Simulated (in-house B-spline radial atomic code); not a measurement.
# I¹³⁺: excited configurations in jj coupling

Wanted: excitation energies of I¹³⁺ as differences of total energies (ΔSCF).

The numbers are computed with in-house B-spline radial atomic code version 1 (Dirac-Hartree-Fock, average of configuration, Fermi nucleus, basis-set limit), except any that are marked as measured or tabulated.

### Step 1. The atom as given

| Property | Result |
| --- | --- |
| element | iodine (Z = 53) |
| charge | +13 |
| electrons | 40 |
| configuration | 1s2 2s2 2p6 3s2 3p6 3d10 4s2 4p6 4d-4 |
| Hamiltonian | Dirac-Coulomb |
| nucleus | Fermi, rms radius 4.750 fm |

In configurations, a minus sign after the shell means j = l − 1/2 and a plus sign j = l + 1/2; the count of electrons follows.

Settings, as recorded:

```ini
Z = 53
electrons = 40.0
configuration = 1s2 2s2 2p6 3s2 3p6 3d10 4s2 4p6 4d-4
hamiltonian = dirac
method = hf
spin_polarised = False
nucleus = fermi
rms_radius = 4.75
mass_number = 127
atomic_mass = 126.904472592
speed_of_light = 137.035999084
```

The reference is known from an earlier run: -7058.033217 hartree in all. Up to eight levels, counted from the top:

```csv
orbital,occupation,energy (eV),<r> (bohr)
3p1/2,2,-1235.68,0.3019
3p3/2,4,-1176.54,0.3127
3d3/2,4,-933.95,0.2835
3d5/2,6,-918.51,0.2880
4s1/2,2,-458.52,0.7082
4p1/2,2,-409.38,0.7283
4p3/2,4,-387.15,0.7495
4d3/2,4,-307.49,0.7938
```

### Step 2. 1s2 2s2 2p6 3s2 3p6 3d10 4s2 4p6 4d-2 4d+1 7s1

The settings differ from step 1 so:

```diff
@@ -2,3 +2,3 @@
 electrons = 40.0
-configuration = 1s2 2s2 2p6 3s2 3p6 3d10 4s2 4p6 4d-4
+configuration = 1s2 2s2 2p6 3s2 3p6 3d10 4s2 4p6 4d-2 4d+1 7s1
 hamiltonian = dirac
```

Results of the run (chosen fields of its result record, rounded):

```text
status: converged
iterations: 8
energy [hartree]: {"total": -7049.80668114, "kinetic": 7476.98477644, "nuclear": -16699.9827817, "coulomb": 2339.99188061, "exact_exchange": -166.800556476}
breit [hartree]: {"gaunt": 6.020221, "retardation": -0.6188856, "frequency_dependence": -0.05875537}
qed [hartree]: {"self_energy": 4.109442, "uehling": -0.5610088, "wichmann_kroll": 0.01284791}
recoil [hartree]: 0.02064819
total_with_corrections [hartree]: -7040.88217181
orbitals [hartree, bohr; first row names the columns]:
  - ["name", "occ", "eps", "<r>"]
  - ["1s1/2", 2.0, -1237.3092, 0.027218]
  - ["2s1/2", 2.0, -204.34067, 0.11655]
  - ["2p1/2", 2.0, -191.92844, 0.098527]
  - ["2p3/2", 4.0, -180.87635, 0.10415]
  - ["3s1/2", 2.0, -51.458808, 0.31097]
  - ["3p1/2", 2.0, -46.297179, 0.30152]
  - ["3p3/2", 4.0, -44.137362, 0.31243]
  - ["3d3/2", 4.0, -35.172382, 0.28387]
  - ["3d5/2", 6.0, -34.683896, 0.28753]
  - ["4s1/2", 2.0, -17.557803, 0.70263]
  - ["4p1/2", 2.0, -15.574203, 0.72176]
  - ["4p3/2", 4.0, -14.971144, 0.74194]
  - ["4d3/2", 2.0, -11.968295, 0.78107]
  - ["4d5/2", 1.0, -11.864983, 0.7878]
  - ["7s1/2", 1.0, -3.1487812, 3.3568]
sum_r [bohr^k]: {"-1": 315.0981, "1": 17.75988, "2": 21.35729}
energy_minus_base [hartree]: 8.22653558
energy_minus_base_with_corrections [hartree]: 8.2225059
```

Run time: 0.86 s. Hardware: 1 thread, shared host.

energy_minus_base is the energy less that of the reference run.

Radial density 4πr²n(r) and radial functions P(r) = rR(r):

| r (bohr) | 4πr²n | 4d5/2 | 7s1/2 |
| --- | --- | --- | --- |
| 0.00274 | 10.50 | 0.0000 | 0.0420 |
| 0.00425 | 20.12 | 0.0002 | 0.0576 |
| 0.00660 | 35.34 | 0.0006 | 0.0747 |
| 0.0103 | 54.48 | 0.0022 | 0.0882 |
| 0.0159 | 68.36 | 0.0073 | 0.0863 |
| 0.0247 | 67.31 | 0.0234 | 0.0518 |
| 0.0384 | 60.81 | 0.0692 | -0.0273 |
| 0.0596 | 76.42 | 0.1814 | -0.1220 |
| 0.0926 | 87.31 | 0.3983 | -0.1299 |
| 0.144 | 63.15 | 0.6614 | 0.0435 |
| 0.223 | 72.63 | 0.6634 | 0.2127 |
| 0.347 | 49.53 | 0.0118 | -0.0104 |
| 0.539 | 21.44 | -0.9922 | -0.2999 |
| 0.837 | 16.24 | -1.2072 | 0.1719 |
| 1.30 | 1.839 | -0.5079 | 0.2218 |
| 2.02 | 0.2610 | -0.0568 | -0.4975 |
| 3.14 | 0.3478 | -0.0009 | 0.5897 |
| 4.87 | 0.1185 | 0.0000 | 0.3443 |
| 7.56 | 6.796e-05 | 0.0000 | 0.0082 |
| 11.7 | 3.962e-12 | 0.0000 | 0.0000 |

On the record's full grid the radial density has clear maxima near r = 0.020, 0.093, 0.22, 3.9 bohr.

X-ray form factor of the spherical density:

```
sinθ/λ (1/Å)  f (electrons)
           0         40.000
         0.1         38.711
         0.2         36.536
         0.3         33.993
         0.4         30.868
         0.6         24.967
         0.8         20.454
           1         17.365
         1.4         12.928
         1.8          9.480
         2.5          6.134
           4          3.913
           6          2.075
```

### Step 3. Configuration 1s2 2s2 2p6 3s2 3p6 3d10 4s2 4p6 4d-3 6f-1

The settings differ from step 2 so:

```diff
@@ -2,3 +2,3 @@
 electrons = 40.0
-configuration = 1s2 2s2 2p6 3s2 3p6 3d10 4s2 4p6 4d-2 4d+1 7s1
+configuration = 1s2 2s2 2p6 3s2 3p6 3d10 4s2 4p6 4d-3 6f-1
 hamiltonian = dirac
```

Result record:

```text
status: converged
iterations: 9
energy [hartree]: {"total": -7049.89096874, "kinetic": 7477.11155527, "nuclear": -16703.0876059, "coulomb": 2343.67872488, "exact_exchange": -167.593642972}
breit [hartree]: {"gaunt": 6.022179, "retardation": -0.6187934, "frequency_dependence": -0.05871732}
qed [hartree]: {"self_energy": 4.108345, "uehling": -0.5609037, "wichmann_kroll": 0.01284554}
recoil [hartree]: 0.02064438
total_with_corrections [hartree]: -7040.96536872
orbitals [hartree, bohr; first row names the columns]:
  - ["name", "occ", "eps", "<r>"]
  - ["1s1/2", 2.0, -1237.2405, 0.027218]
  - ["2s1/2", 2.0, -204.26281, 0.11655]
  - ["2p1/2", 2.0, -191.8748, 0.098533]
  - ["2p3/2", 4.0, -180.78875, 0.10414]
  - ["3s1/2", 2.0, -51.375289, 0.311]
  - ["3p1/2", 2.0, -46.224826, 0.30158]
  - ["3p3/2", 4.0, -44.051605, 0.31241]
  - ["3d3/2", 4.0, -35.126223, 0.28379]
  - ["3d5/2", 6.0, -34.581805, 0.28762]
  - ["4s1/2", 2.0, -17.487945, 0.70316]
  - ["4p1/2", 2.0, -15.604038, 0.72205]
  - ["4p3/2", 4.0, -14.857934, 0.74262]
  - ["4d3/2", 3.0, -11.918036, 0.78167]
  - ["6f5/2", 1.0, -3.1225122, 2.9317]
sum_r [bohr^k]: {"-1": 315.1567, "1": 17.33444, "2": 18.60042}
energy_minus_base [hartree]: 8.14224798
energy_minus_base_with_corrections [hartree]: 8.13930898
```

It took 0.93 s on 1 thread, shared host.

### Step 4. Configuration 1s2 2s2 2p6 3s2 3p6 3d-3 3d+6 4s2 4p6 4d-3 4d+1 6p+1

The settings differ from step 3 so:

```diff
@@ -2,3 +2,3 @@
 electrons = 40.0
-configuration = 1s2 2s2 2p6 3s2 3p6 3d10 4s2 4p6 4d-3 6f-1
+configuration = 1s2 2s2 2p6 3s2 3p6 3d-3 3d+6 4s2 4p6 4d-3 4d+1 6p+1
 hamiltonian = dirac
```

Result record:

```text
status: converged
iterations: 12
energy [hartree]: {"total": -7028.36830853, "kinetic": 7455.59282827, "nuclear": -16625.1777038, "coulomb": 2304.64859491, "exact_exchange": -163.432027876}
breit [hartree]: {"gaunt": 5.998166, "retardation": -0.6175886, "frequency_dependence": -0.05908253}
qed [hartree]: {"self_energy": 4.111885, "uehling": -0.5611883, "wichmann_kroll": 0.01285209}
recoil [hartree]: 0.02066132
total_with_corrections [hartree]: -7019.4626037
orbitals [hartree, bohr; first row names the columns]:
  - ["name", "occ", "eps", "<r>"]
  - ["1s1/2", 2.0, -1238.7609, 0.027219]
  - ["2s1/2", 2.0, -205.78948, 0.11649]
  - ["2p1/2", 2.0, -193.32904, 0.098439]
  - ["2p3/2", 4.0, -182.36244, 0.1041]
  - ["3s1/2", 2.0, -52.308954, 0.30926]
  - ["3p1/2", 2.0, -47.030217, 0.29973]
  - ["3p3/2", 4.0, -45.016166, 0.31014]
  - ["3d3/2", 3.0, -34.641277, 0.26995]
  - ["3d5/2", 6.0, -35.705285, 0.2843]
  - ["4s1/2", 2.0, -17.752611, 0.69486]
  - ["4p1/2", 2.0, -15.821133, 0.71249]
  - ["4p3/2", 4.0, -15.128204, 0.73213]
  - ["4d3/2", 3.0, -13.688115, 0.77769]
  - ["4d5/2", 1.0, -11.991157, 0.77366]
  - ["6p3/2", 1.0, -4.3287211, 2.3902]
sum_r [bohr^k]: {"-1": 313.6867, "1": 17.11496, "2": 15.54229}
energy_minus_base [hartree]: 29.6649082
energy_minus_base_with_corrections [hartree]: 29.642074
```

Wall time 1.2 s (1 thread, shared host).

### Step 5. Configuration 1s2 2s2 2p6 3s2 3p6 3d10 4s2 4p-1 4p+4 4d-2 4d+2 8g-1

The settings differ from step 4 so:

```diff
@@ -2,3 +2,3 @@
 electrons = 40.0
-configuration = 1s2 2s2 2p6 3s2 3p6 3d-3 3d+6 4s2 4p6 4d-3 4d+1 6p+1
+configuration = 1s2 2s2 2p6 3s2 3p6 3d10 4s2 4p-1 4p+4 4d-2 4d+2 8g-1
 hamiltonian = dirac
```

Result record:

```text
status: converged
iterations: 9
energy [hartree]: {"total": -7044.5576973, "kinetic": 7470.31858263, "nuclear": -16679.6476507, "coulomb": 2330.20990492, "exact_exchange": -165.438534188}
breit [hartree]: {"gaunt": 6.003527, "retardation": -0.6171796, "frequency_dependence": -0.05885726}
qed [hartree]: {"self_energy": 4.108772, "uehling": -0.5608827, "wichmann_kroll": 0.01284485}
recoil [hartree]: 0.02063918
total_with_corrections [hartree]: -7035.64883437
orbitals [hartree, bohr; first row names the columns]:
  - ["name", "occ", "eps", "<r>"]
  - ["1s1/2", 2.0, -1237.6511, 0.027218]
  - ["2s1/2", 2.0, -204.58539, 0.11654]
  - ["2p1/2", 2.0, -192.15411, 0.098533]
  - ["2p3/2", 4.0, -181.14105, 0.10414]
  - ["3s1/2", 2.0, -51.677483, 0.31094]
  - ["3p1/2", 2.0, -46.478162, 0.302]
  - ["3p3/2", 4.0, -44.367498, 0.31238]
  - ["3d3/2", 4.0, -35.384467, 0.28378]
  - ["3d5/2", 6.0, -34.929618, 0.28738]
  - ["4s1/2", 2.0, -17.657546, 0.70225]
  - ["4p1/2", 1.0, -15.793301, 0.71986]
  - ["4p3/2", 4.0, -15.178408, 0.74068]
  - ["4d3/2", 2.0, -12.039987, 0.7811]
  - ["4d5/2", 2.0, -12.039419, 0.78566]
  - ["8g7/2", 1.0, -1.5633329, 5.9755]
sum_r [bohr^k]: {"-1": 314.7144, "1": 20.43205, "2": 49.42133}
energy_minus_base [hartree]: 13.4755194
energy_minus_base_with_corrections [hartree]: 13.4558433
```

Wall time 1 s (1 thread, shared host).

### Step 6. Run with 1s2 2s2 2p6 3s2 3p6 3d10 4s2 4p6 4d-2 4d+1 8s1

The settings differ from step 5 so:

```diff
@@ -2,3 +2,3 @@
 electrons = 40.0
-configuration = 1s2 2s2 2p6 3s2 3p6 3d10 4s2 4p-1 4p+4 4d-2 4d+2 8g-1
+configuration = 1s2 2s2 2p6 3s2 3p6 3d10 4s2 4p6 4d-2 4d+1 8s1
 hamiltonian = dirac
```

Result record:

```text
status: converged
iterations: 8
energy [hartree]: {"total": -7048.91819474, "kinetic": 7476.05383382, "nuclear": -16694.4164531, "coulomb": 2336.22839019, "exact_exchange": -166.783965687}
breit [hartree]: {"gaunt": 6.019897, "retardation": -0.6188502, "frequency_dependence": -0.05876}
qed [hartree]: {"self_energy": 4.109146, "uehling": -0.5609712, "wichmann_kroll": 0.01284706}
recoil [hartree]: 0.02064505
total_with_corrections [hartree]: -7039.99424089
orbitals [hartree, bohr; first row names the columns]:
  - ["name", "occ", "eps", "<r>"]
  - ["1s1/2", 2.0, -1237.4109, 0.027218]
  - ["2s1/2", 2.0, -204.43971, 0.11655]
  - ["2p1/2", 2.0, -192.02832, 0.098527]
  - ["2p3/2", 4.0, -180.9761, 0.10415]
  - ["3s1/2", 2.0, -51.554984, 0.31097]
  - ["3p1/2", 2.0, -46.394158, 0.30151]
  - ["3p3/2", 4.0, -44.234202, 0.31242]
  - ["3d3/2", 4.0, -35.269769, 0.28386]
  - ["3d5/2", 6.0, -34.781208, 0.28752]
  - ["4s1/2", 2.0, -17.648367, 0.70256]
  - ["4p1/2", 2.0, -15.665501, 0.72159]
  - ["4p3/2", 4.0, -15.062125, 0.74174]
  - ["4d3/2", 2.0, -12.059027, 0.78073]
  - ["4d5/2", 1.0, -11.955619, 0.78745]
  - ["8s1/2", 1.0, -2.2602041, 4.6642]
sum_r [bohr^k]: {"-1": 314.9931, "1": 19.06473, "2": 33.02023}
energy_minus_base [hartree]: 9.11502198
energy_minus_base_with_corrections [hartree]: 9.11043681
```

Run time: 0.87 s. Hardware: 1 thread, shared host.

### Step 7. 1s2 2s2 2p6 3s2 3p6 3d10 4s2 4p6 4d+4

The settings differ from step 6 so:

```diff
@@ -2,3 +2,3 @@
 electrons = 40.0
-configuration = 1s2 2s2 2p6 3s2 3p6 3d10 4s2 4p6 4d-2 4d+1 8s1
+configuration = 1s2 2s2 2p6 3s2 3p6 3d10 4s2 4p6 4d+4
 hamiltonian = dirac
```

Result record:

```text
status: converged
iterations: 9
energy [hartree]: {"total": -7057.67227159, "kinetic": 7484.20371356, "nuclear": -16747.1732136, "coulomb": 2373.76808535, "exact_exchange": -168.470856855}
breit [hartree]: {"gaunt": 6.016096, "retardation": -0.6192994, "frequency_dependence": -0.05881095}
qed [hartree]: {"self_energy": 4.108564, "uehling": -0.5608353, "wichmann_kroll": 0.01284396}
recoil [hartree]: 0.0206448
total_with_corrections [hartree]: -7048.75306797
orbitals [hartree, bohr; first row names the columns]:
  - ["name", "occ", "eps", "<r>"]
  - ["1s1/2", 2.0, -1236.3972, 0.027218]
  - ["2s1/2", 2.0, -203.41452, 0.11656]
  - ["2p1/2", 2.0, -190.95251, 0.098516]
  - ["2p3/2", 4.0, -179.9796, 0.10416]
  - ["3s1/2", 2.0, -50.591785, 0.3112]
  - ["3p1/2", 2.0, -45.411741, 0.30169]
  - ["3p3/2", 4.0, -43.282384, 0.3128]
  - ["3d3/2", 4.0, -34.231022, 0.28447]
  - ["3d5/2", 6.0, -33.866142, 0.28767]
  - ["4s1/2", 2.0, -16.866988, 0.70787]
  - ["4p1/2", 2.0, -14.682718, 0.72851]
  - ["4p3/2", 4.0, -14.42991, 0.74846]
  - ["4d5/2", 4.0, -11.212887, 0.79968]
sum_r [bohr^k]: {"-1": 315.9885, "1": 15.3075, "2": 9.739104}
energy_minus_base [hartree]: 0.360945131
energy_minus_base_with_corrections [hartree]: 0.351609733
```


### Step 8. Run with 1s2 2s2 2p6 3s2 3p6 3d10 4s2 4p6 4d-1 4d+3

The settings differ from step 7 so:

```diff
@@ -2,3 +2,3 @@
 electrons = 40.0
-configuration = 1s2 2s2 2p6 3s2 3p6 3d10 4s2 4p6 4d+4
+configuration = 1s2 2s2 2p6 3s2 3p6 3d10 4s2 4p6 4d-1 4d+3
 hamiltonian = dirac
```

Result record:

```text
status: converged
iterations: 9
energy [hartree]: {"total": -7057.73374681, "kinetic": 7484.43034577, "nuclear": -16747.7390922, "coulomb": 2373.35182974, "exact_exchange": -167.776830132}
breit [hartree]: {"gaunt": 6.018242, "retardation": -0.6192977, "frequency_dependence": -0.05876925}
qed [hartree]: {"self_energy": 4.108311, "uehling": -0.5608335, "wichmann_kroll": 0.01284392}
recoil [hartree]: 0.0206448
total_with_corrections [hartree]: -7048.81260543
orbitals [hartree, bohr; first row names the columns]:
  - ["name", "occ", "eps", "<r>"]
  - ["1s1/2", 2.0, -1236.3863, 0.027218]
  - ["2s1/2", 2.0, -203.4054, 0.11656]
  - ["2p1/2", 2.0, -190.96407, 0.098524]
  - ["2p3/2", 4.0, -179.95878, 0.10416]
  - ["3s1/2", 2.0, -50.585009, 0.31121]
  - ["3p1/2", 2.0, -45.412339, 0.30173]
  - ["3p3/2", 4.0, -43.271959, 0.31277]
  - ["3d3/2", 4.0, -34.254633, 0.28436]
  - ["3d5/2", 6.0, -33.839196, 0.28776]
  - ["4s1/2", 2.0, -16.863274, 0.70794]
  - ["4p1/2", 2.0, -14.773702, 0.72845]
  - ["4p3/2", 4.0, -14.379772, 0.7487]
  - ["4d3/2", 1.0, -11.275685, 0.7933]
  - ["4d5/2", 3.0, -11.202373, 0.79995]
sum_r [bohr^k]: {"-1": 315.9992, "1": 15.30298, "2": 9.730985}
energy_minus_base [hartree]: 0.299469908
energy_minus_base_with_corrections [hartree]: 0.292072269
```

It took 0.57 s on 1 thread, shared host.

### Step 9. The excitation energies

| net move | configuration | energy above the reference (eV) | with Breit, QED, recoil (eV) | largest <r> (bohr) |
| --- | --- | --- | --- | --- |
| 3×4d3/2 → 3×4d5/2 | 1s2 2s2 2p6 3s2 3p6 3d10 4s2 4p6 4d-1 4d+3 | 8.149 | 7.948 | 0.800 |
| 4×4d3/2 → 4×4d5/2 | 1s2 2s2 2p6 3s2 3p6 3d10 4s2 4p6 4d+4 | 9.822 | 9.568 | 0.800 |
| 4d3/2 → 6f5/2 | 1s2 2s2 2p6 3s2 3p6 3d10 4s2 4p6 4d-3 6f-1 | 221.56 | 221.48 | 2.93 |
| 2×4d3/2 → 4d5/2, 7s | 1s2 2s2 2p6 3s2 3p6 3d10 4s2 4p6 4d-2 4d+1 7s1 | 223.86 | 223.75 | 3.36 |
| 2×4d3/2 → 4d5/2, 8s | 1s2 2s2 2p6 3s2 3p6 3d10 4s2 4p6 4d-2 4d+1 8s1 | 248.03 | 247.91 | 4.66 |
| 2×4d3/2, 4p1/2 → 2×4d5/2, 8g7/2 | 1s2 2s2 2p6 3s2 3p6 3d10 4s2 4p-1 4p+4 4d-2 4d+2 8g-1 | 366.69 | 366.15 | 5.98 |
| 3d3/2, 4d3/2 → 4d5/2, 6p3/2 | 1s2 2s2 2p6 3s2 3p6 3d-3 3d+6 4s2 4p6 4d-3 4d+1 6p+1 | 807.22 | 806.60 | 2.39 |

**Reading.** The lowest of them is 3×4d3/2 → 3×4d5/2 at 8.149 eV and the highest 3d3/2, 4d3/2 → 4d5/2, 6p3/2 at 807.22 eV. Koopmans' estimate of the ionisation threshold is 307.49 eV; 2 configurations exceed it by over 2 % and could autoionise. Two partly filled shells share a symmetry and can mix in the average, which may lower the energy, for: 3d3/2, 4d3/2 → 4d5/2, 6p3/2. These are averages over configurations, without correlation, not spectroscopic levels.
